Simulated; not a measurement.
**YTe (zincblende): a single-point run**

The task is a single-point run on YTe (zincblende). The structure is shown as the input types it.

Program: an electronic-structure code. Level of theory: DFT r2SCAN, scalar-relativistic, plane waves, PAW. These are calculated values, not measurements.

2 further runs of the same task are left out: 1 that didn't finish, 1 set aside as unsound or not needed.

## (1) Starting point

It takes space group F-43m (No. 216, cubic). Conventional cell: a = 6.850 Å, b = 6.850 Å, c = 6.850 Å, α = 90.00°, β = 90.00°, γ = 90.00°. Y (site symmetry -43m) has 4 Te at 2.97 Å as nearest neighbours. Te (site symmetry -43m) has 4 Y at 2.97 Å as nearest neighbours.

The input asks for a charge of +4 e on the cell.

Coordinates:

```xyz
2
Lattice="0.0000 3.4251 3.4251 3.4251 0.0000 3.4251 3.4251 3.4251 0.0000" Properties=species:S:1:pos:R:3 pbc="T T T"
Y     0.0000    0.0000    0.0000
Te    1.7126    1.7126    1.7126
```

## (2) Running it

The input, input.yaml:

```yaml
crystal:
  lattice:
    - [0.0, 3.4251151811, 3.4251151811]
    - [3.4251151811, 0.0, 3.4251151811]
    - [3.4251151811, 3.4251151811, 0.0]
  atoms:
    - { symbol: "Y", position: [0.0, 0.0, 0.0] }
    - { symbol: Te, position: [0.25, 0.25, 0.25] }
basis:
  ecutwfc: 500
  ecutrho_ratio: 4
kpoints:
  mp_grid: { grid: [8, 8, 8] }
hamiltonian:
  xc: r2scan
scf:
  occupations: { method: gaussian, width: 0.05 }
  max_iter: 80
output:
  forces: true
  stress: true
total_charge: 4
```

Launch:

```
dft run input.yaml --threads 2 --pin off --max-ram 2662MiB --backend cpu --events-out ev --progress --plain --runs-dir out
```

What happens when this is run?

The program finished normally. It gives a pressure of 21 GPa, which is large; a structure far from rest gives such values too, whatever the setting.

The suspect setting: total_charge is 4. The net charge is not the one intended, so the run treats another number of electrons.

To check: delete total_charge (the default then holds).

Run times: of two timed runs behind this (inputs of 2 atoms), the shorter took 5.8 s of wall time and the longer 7.3 s, on 2 threads of Arm Neoverse V1. For example: r2SCAN single point, 5.8 s. The hosts were shared with other jobs. The program was a development build.
